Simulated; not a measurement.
# Cl3F2H3PTa: reaction (ligand exchange), part 3 of 4

Wanted: the energy profile along the reaction (ligand exchange), from relaxed end points and a band of images. Meant to form: Ta1–P7, H10–Cl2; to break: Ta1–Cl2, H10–P7. The start is a guess near the saddle point, from which both ends are pulled out.

RKS PBE/def2-SVP. The steps go on from the part before.

### 8 The band

crystal.atoms is end A as relaxed above, and neb.final_atoms is end B, turned to lie on A. With 7 inner images the band has 9 in all. The start path is listed, through a guess of the saddle.

Contents of input.yaml:

```yaml
crystal:
  periodic: [false, false, false]
  atoms:
    - { symbol: Ta, position_ang: [-0.234195, -0.628096, 0.012044] }
    - { symbol: Cl, position_ang: [2.019962, -0.497794, -0.415557] }
    - { symbol: F, position_ang: [0.085398, -0.24172, 1.842956] }
    - { symbol: Cl, position_ang: [-0.724289, -1.302671, -2.17794] }
    - { symbol: Cl, position_ang: [-1.452109, 1.309511, -0.194279] }
    - { symbol: F, position_ang: [-1.023019, -2.214914, 0.61529] }
    - { symbol: P, position_ang: [1.979243, 3.714955, -1.773376] }
    - { symbol: H, position_ang: [2.397819, 2.392613, -2.16698] }
    - { symbol: H, position_ang: [0.583923, 3.375009, -1.902535] }
    - { symbol: H, position_ang: [1.992868, 3.362806, -0.374624] }
basis:
  gaussian: { orbitals: def2-SVP }
hamiltonian:
  xc: pbe
neb:
  order_check: false
  images: 7
  f_tol: 0.03
  max_iterations: 60
  final_atoms:
    - { symbol: Ta, position_ang: [-0.5160578, 0.37766649, -0.39809862] }
    - { symbol: Cl, position_ang: [3.66790839, -0.20798722, 0.08614661] }
    - { symbol: F, position_ang: [-0.31355158, 1.36795843, 1.20420202] }
    - { symbol: Cl, position_ang: [-0.18744177, -0.55138204, -2.51321071] }
    - { symbol: Cl, position_ang: [-2.75185388, 0.83180021, -0.63672913] }
    - { symbol: F, position_ang: [0.13373692, -1.15580186, 0.4530337] }
    - { symbol: P, position_ang: [1.16501967, 2.10847652, -1.19965836] }
    - { symbol: H, position_ang: [0.68662869, 2.4079406, -2.51635894] }
    - { symbol: H, position_ang: [0.6514495, 3.26757181, -0.52813595] }
    - { symbol: H, position_ang: [3.08976285, 0.82345606, -0.48619161] }
  initial_path:
    images:
      - { positions_ang: [[-0.234195, -0.628096, 0.012044], [2.019962, -0.497794, -0.415557], [0.085398, -0.24172, 1.842956], [-0.724289, -1.302671, -2.17794], [-1.452109, 1.309511, -0.194279], [-1.023019, -2.214914, 0.61529], [1.979243, 3.714955, -1.773376], [2.397819, 2.392613, -2.16698], [0.583923, 3.375009, -1.902535], [1.992868, 3.362806, -0.374624]] }
      - { positions_ang: [[-0.16883239, -0.47366906, 0.01103974], [2.22620462, -0.34877749, -0.30068554], [0.06441743, -0.17614879, 1.86661863], [-0.52815472, -0.98950368, -2.24881374], [-1.41125488, 1.50192348, -0.15647766], [-0.98548989, -2.09056431, 0.4673138], [1.69462164, 3.38219829, -1.64005159], [2.29743669, 2.32914954, -2.1322808], [0.38661231, 3.24728378, -1.9448096], [2.05004019, 2.88780723, -0.45685423]] }
      - { positions_ang: [[-0.10346978, -0.31924211, 0.01003548], [2.43244725, -0.19976098, -0.18581408], [0.04343686, -0.11057758, 1.89028126], [-0.33202044, -0.67633636, -2.31968749], [-1.37040076, 1.69433597, -0.11867632], [-0.94796078, -1.96621462, 0.31933761], [1.41000028, 3.04944159, -1.50672719], [2.19705438, 2.26568608, -2.09758161], [0.18930161, 3.11955856, -1.98708421], [2.10721239, 2.41280846, -0.53908446]] }
      - { positions_ang: [[-0.03810717, -0.16481517, 0.00903122], [2.63868987, -0.05074446, -0.07094262], [0.02245629, -0.04500637, 1.9139439], [-0.13588616, -0.36316904, -2.39056123], [-1.32954664, 1.88674845, -0.08087499], [-0.91043166, -1.84186494, 0.17136141], [1.12537891, 2.71668488, -1.37340278], [2.09667207, 2.20222262, -2.06288241], [-0.00800908, 2.99183334, -2.02935881], [2.16438458, 1.93780968, -0.62131469]] }
      - { positions_ang: [[0.02725543, -0.01038822, 0.00802696], [2.84493249, 0.09827205, 0.04392884], [0.00147572, 0.02056483, 1.93760653], [0.06024812, -0.05000172, -2.46143498], [-1.28869252, 2.07916094, -0.04307365], [-0.87290255, -1.71751525, 0.02338522], [0.84075755, 2.38392817, -1.24007838], [1.99628976, 2.13875916, -2.02818321], [-0.20531978, 2.86410812, -2.07163341], [2.22155678, 1.46281091, -0.70354492]] }
      - { positions_ang: [[-0.10857287, 0.08662546, -0.09350444], [3.05067647, 0.02170723, 0.05448328], [-0.0772811, 0.35741323, 1.7542554], [-0.00167435, -0.1753468, -2.47437891], [-1.65448286, 1.76732076, -0.19148752], [-0.62124268, -1.5770869, 0.13079734], [0.92182308, 2.31506526, -1.22997337], [1.66887449, 2.20605452, -2.15022714], [0.00887254, 2.96497404, -1.68575905], [2.43860829, 1.3029722, -0.64920659]] }
      - { positions_ang: [[-0.24440118, 0.18363913, -0.19503583], [3.25642044, -0.05485759, 0.06503772], [-0.15603793, 0.69426163, 1.57090428], [-0.06359682, -0.30069188, -2.48732285], [-2.0202732, 1.45548057, -0.33990139], [-0.36958282, -1.43665855, 0.23820946], [1.00288861, 2.24620235, -1.21986837], [1.34145922, 2.27334988, -2.27227108], [0.22306486, 3.06583996, -1.29988468], [2.65565981, 1.14313349, -0.59486826]] }
      - { positions_ang: [[-0.38022949, 0.28065281, -0.29656723], [3.46216442, -0.1314224, 0.07559217], [-0.23479475, 1.03111003, 1.38755315], [-0.1255193, -0.42603696, -2.50026678], [-2.38606354, 1.14364039, -0.48831526], [-0.11792295, -1.2962302, 0.34562158], [1.08395414, 2.17733944, -1.20976337], [1.01404396, 2.34064524, -2.39431501], [0.43725718, 3.16670589, -0.91401032], [2.87271133, 0.98329477, -0.54052994]] }
      - { positions_ang: [[-0.5160578, 0.37766649, -0.39809862], [3.66790839, -0.20798722, 0.08614661], [-0.31355158, 1.36795843, 1.20420202], [-0.18744177, -0.55138204, -2.51321071], [-2.75185388, 0.83180021, -0.63672913], [0.13373692, -1.15580186, 0.4530337], [1.16501967, 2.10847652, -1.19965836], [0.68662869, 2.4079406, -2.51635894], [0.6514495, 3.26757181, -0.52813595], [3.08976285, 0.82345606, -0.48619161]] }
```

Started as:

```bash
dft run input.yaml --threads 4 --pin off --max-ram 5120MiB --backend cpu --events-out ev --progress --plain --runs-dir out
```

The program printed:

```text
Warning: RAYON_NUM_THREADS=4 ignored (pool sized by the plan → 4); use --threads N
Engine: dft, aarch64-unknown-linux-gnu
Functional definition: PBE
  parameter kappa = 0.804
  parameter beta = 0.06672455060314922
  exchange = pbe_x(kappa = kappa, mu = beta*pi^2/3)
  correlation = pbe_c(beta = beta)
1566 factors; their error is unknown
mean field evaluation 1: about -53851.4578 eV, gradient 5.3e1 eV
mean field evaluation 2: about -53709.0089 eV, gradient 2.9e2 eV
mean field evaluation 4: about -53854.6114 eV, gradient 3.2e1 eV
mean field evaluation 8: about -53856.6794 eV, gradient 6.4e-1 eV
mean field evaluation 16: about -53856.6036 eV, gradient 2.5e-3 eV
mean field -53856.60364429 eV, -1979.1936786105 hartree, gradient 2.3e-5 eV, S^2 0.000000; 0 other end points of the search recorded, 0 dependent functions left out
[... 4 lines left out ...]
mean field -53855.64921602 eV, -1979.1586040184 hartree, gradient 4.7e-5 eV, S^2 0.000000; 0 other end points of the search recorded, 0 dependent functions left out
[... 2 lines left out ...]
NEB end point (image 0): max|allowed force component| = 1.745e-2 eV/Å (the criterion of neb.relax_end_points is 1.000e-2)
NEB end point (image 8): max|allowed force component| = 7.415e-3 eV/Å (the criterion of neb.relax_end_points is 1.000e-2)
[... 2 lines left out ...]
mean field -53855.61537643 eV, -1979.1573604365 hartree, gradient 5.9e-5 eV, S^2 0.000000; 1 other end points of the search recorded, 0 dependent functions left out
[... 4 lines left out ...]
mean field -53853.67639181 eV, -1979.0861040659 hartree, gradient 4.6e-5 eV, S^2 0.000000; 4 other end points of the search recorded, 0 dependent functions left out
[... 4 lines left out ...]
mean field -53852.09118624 eV, -1979.0278488357 hartree, gradient 1.3e-5 eV, S^2 0.000000; 4 other end points of the search recorded, 0 dependent functions left out
[... 5 lines left out ...]
mean field -53851.37580594 eV, -1979.0015590946 hartree, gradient 2.2e-5 eV, S^2 0.000000; 4 other end points of the search recorded, 0 dependent functions left out
[... 4 lines left out ...]
mean field -53850.94476277 eV, -1978.9857185506 hartree, gradient 7.8e-5 eV, S^2 0.000000; 4 other end points of the search recorded, 0 dependent functions left out
[... 4 lines left out ...]
mean field -53849.72365381 eV, -1978.9408436237 hartree, gradient 1.6e-5 eV, S^2 0.000000; 2 other end points of the search recorded, 0 dependent functions left out
[... 4 lines left out ...]
mean field -53853.08698677 eV, -1979.0644438305 hartree, gradient 4.8e-5 eV, S^2 0.000000; 0 other end points of the search recorded, 0 dependent functions left out
[... from here on, the SCF cycles and remarks between the steps are left out, and one step in 2 is shown ...]
NEB iter   1: max|band force component| = 1.563e1 eV/Å  barrier→ = 6.8800 eV  barrier← = 5.9256 eV  Δτ_max = 0.2000 Å  (623 SCF iters)
NEB iter   2: max|band force component| = 6.117e0 eV/Å  barrier→ = 3.1873 eV  barrier← = 2.2329 eV  Δτ_max = 0.2000 Å  (297 SCF iters)
NEB iter   4: max|band force component| = 1.197e0 eV/Å  barrier→ = 2.1342 eV  barrier← = 1.1797 eV  Δτ_max = 0.2000 Å  (255 SCF iters)
NEB iter   6: max|band force component| = 1.636e0 eV/Å  barrier→ = 1.7322 eV  barrier← = 0.7777 eV  Δτ_max = 0.1007 Å  (249 SCF iters)
NEB iter   8: max|band force component| = 1.646e0 eV/Å  barrier→ = 1.5906 eV  barrier← = 0.6362 eV  Δτ_max = 0.1009 Å  (234 SCF iters)
NEB iter  10: max|band force component| = 1.254e0 eV/Å  barrier→ = 1.6940 eV  barrier← = 0.7396 eV  Δτ_max = 0.1005 Å  (252 SCF iters)
NEB iter  12: max|band force component| = 9.682e-1 eV/Å  barrier→ = 1.6506 eV  barrier← = 0.6961 eV  Δτ_max = 0.0502 Å  (239 SCF iters)
NEB iter  14: max|band force component| = 1.071e0 eV/Å  barrier→ = 1.4998 eV  barrier← = 0.5454 eV  Δτ_max = 0.0502 Å  (236 SCF iters)
NEB iter  16: max|band force component| = 1.632e0 eV/Å  barrier→ = 1.2878 eV  barrier← = 0.3333 eV  Δτ_max = 0.2000 Å  (241 SCF iters)
NEB iter  18: max|band force component| = 1.772e0 eV/Å  barrier→ = 1.0081 eV  barrier← = 0.0536 eV  Δτ_max = 0.1647 Å  (240 SCF iters)
NEB iter  20: max|band force component| = 1.075e0 eV/Å  barrier→ = 1.0457 eV  barrier← = 0.0913 eV  Δτ_max = 0.1998 Å  (251 SCF iters)
NEB iter  22: max|band force component| = 5.295e-1 eV/Å  barrier→ = 1.0838 eV  barrier← = 0.1294 eV  Δτ_max = 0.2000 Å  (252 SCF iters)
NEB iter  24: max|band force component| = 2.884e-1 eV/Å  barrier→ = 1.0407 eV  barrier← = 0.0862 eV  CI = image 7  Δτ_max = 0.1976 Å  (250 SCF iters)
NEB iter  26: max|band force component| = 2.823e-1 eV/Å  barrier→ = 1.0103 eV  barrier← = 0.0559 eV  CI = image 7  Δτ_max = 0.2000 Å  (251 SCF iters)
NEB iter  28: max|band force component| = 3.581e-1 eV/Å  barrier→ = 1.0133 eV  barrier← = 0.0589 eV  CI = image 7  Δτ_max = 0.2000 Å  (243 SCF iters)
NEB iter  30: max|band force component| = 6.193e-1 eV/Å  barrier→ = 1.0128 eV  barrier← = 0.0584 eV  CI = image 7  Δτ_max = 0.1006 Å  (232 SCF iters)
NEB iter  32: max|band force component| = 1.377e0 eV/Å  barrier→ = 1.0128 eV  barrier← = 0.0584 eV  CI = image 7  Δτ_max = 0.2000 Å  (241 SCF iters)
NEB iter  34: max|band force component| = 1.300e0 eV/Å  barrier→ = 1.0128 eV  barrier← = 0.0584 eV  CI = image 7  Δτ_max = 0.2000 Å  (241 SCF iters)
NEB iter  36: max|band force component| = 1.887e0 eV/Å  barrier→ = 1.0128 eV  barrier← = 0.0584 eV  CI = image 7  Δτ_max = 0.2000 Å  (248 SCF iters)
NEB iter  38: max|band force component| = 8.001e-1 eV/Å  barrier→ = 1.0128 eV  barrier← = 0.0584 eV  CI = image 7  Δτ_max = 0.2000 Å  (242 SCF iters)
NEB iter  40: max|band force component| = 6.252e-1 eV/Å  barrier→ = 1.0128 eV  barrier← = 0.0584 eV  CI = image 7  Δτ_max = 0.1005 Å  (242 SCF iters)
NEB iter  42: max|band force component| = 4.261e-1 eV/Å  barrier→ = 1.0128 eV  barrier← = 0.0584 eV  CI = image 7  Δτ_max = 0.1005 Å  (220 SCF iters)
NEB iter  44: max|band force component| = 2.207e-1 eV/Å  barrier→ = 1.0128 eV  barrier← = 0.0584 eV  CI = image 7  Δτ_max = 0.1015 Å  (220 SCF iters)
NEB iter  46: max|band force component| = 2.312e-1 eV/Å  barrier→ = 1.0128 eV  barrier← = 0.0584 eV  CI = image 7  Δτ_max = 0.1015 Å  (217 SCF iters)
NEB iter  48: max|band force component| = 4.893e-1 eV/Å  barrier→ = 1.0128 eV  barrier← = 0.0584 eV  CI = image 7  Δτ_max = 0.0502 Å  (206 SCF iters)
NEB iter  50: max|band force component| = 5.249e-1 eV/Å  barrier→ = 1.0128 eV  barrier← = 0.0584 eV  CI = image 7  Δτ_max = 0.1993 Å  (220 SCF iters)
NEB iter  52: max|band force component| = 2.657e-1 eV/Å  barrier→ = 1.0128 eV  barrier← = 0.0584 eV  CI = image 7  Δτ_max = 0.0864 Å  (223 SCF iters)
NEB iter  54: max|band force component| = 5.099e-1 eV/Å  barrier→ = 1.0128 eV  barrier← = 0.0584 eV  CI = image 7  Δτ_max = 0.1725 Å  (230 SCF iters)
NEB iter  56: max|band force component| = 3.268e-1 eV/Å  barrier→ = 1.0128 eV  barrier← = 0.0584 eV  CI = image 7  Δτ_max = 0.2000 Å  (226 SCF iters)
NEB iter  58: max|band force component| = 1.672e-1 eV/Å  barrier→ = 1.0128 eV  barrier← = 0.0584 eV  CI = image 7  Δτ_max = 0.2000 Å  (216 SCF iters)
NEB iter  60: max|band force component| = 1.427e-1 eV/Å  barrier→ = 1.0128 eV  barrier← = 0.0584 eV  CI = image 7  Δτ_max = 0.0998 Å  (219 SCF iters)
[...]
this run last wrote the band of iteration 60 to <dir>
Error: NEB band did not converge after 60 iterations: max|band force component| = 1.43e-1 eV/Å (threshold 3.0e-2); raise `neb.max_iterations` in a new run, which can start from the last band evaluated (`neb.initial_path`, with `crystal.atoms` and `neb.final_atoms` set to its first and last images), add images, or start from endpoints closer to local minima. Where this run's directory can be resumed (`checkpoint.write`), a resume goes on for up to `neb.max_iterations` more; to start a new run from the last band, take its images' positions from the `neb_iteration` event of iteration 60 (`data.images[].positions_ang`), in the event stream of the run that computed that iteration (not this run's, if it was resumed behind it). With `checkpoint.write`, `steps/00-neb/state/checkpoint.json` in the run directory holds the last saved band, under `neb.evaluated.images[].positions_ang` (a band under a hybrid functional on support functions is neither saved nor resumed: `neb.initial_path` says where its path is): check the last entry of `neb.iterations` there, which is earlier than 60 if that iteration was not saved or its write failed. If the band's step has no `state` directory and holds `state.next`, a write was cut short, and the file is under `state.next` instead (behind a loss of power it can be under `state.prev`)
this run wrote the band of iteration 60 to <dir> as well, whether or not its events were kept: a new run's `neb.initial_path` can list its `images[].positions_ang`
a run's events are kept only if it was started with --events-out <file>, and are in that file
```

Wall time 29 min (4 threads of Arm Neoverse N1, shared host); peak memory 0.26 GiB.

[end of part 3 of 4]
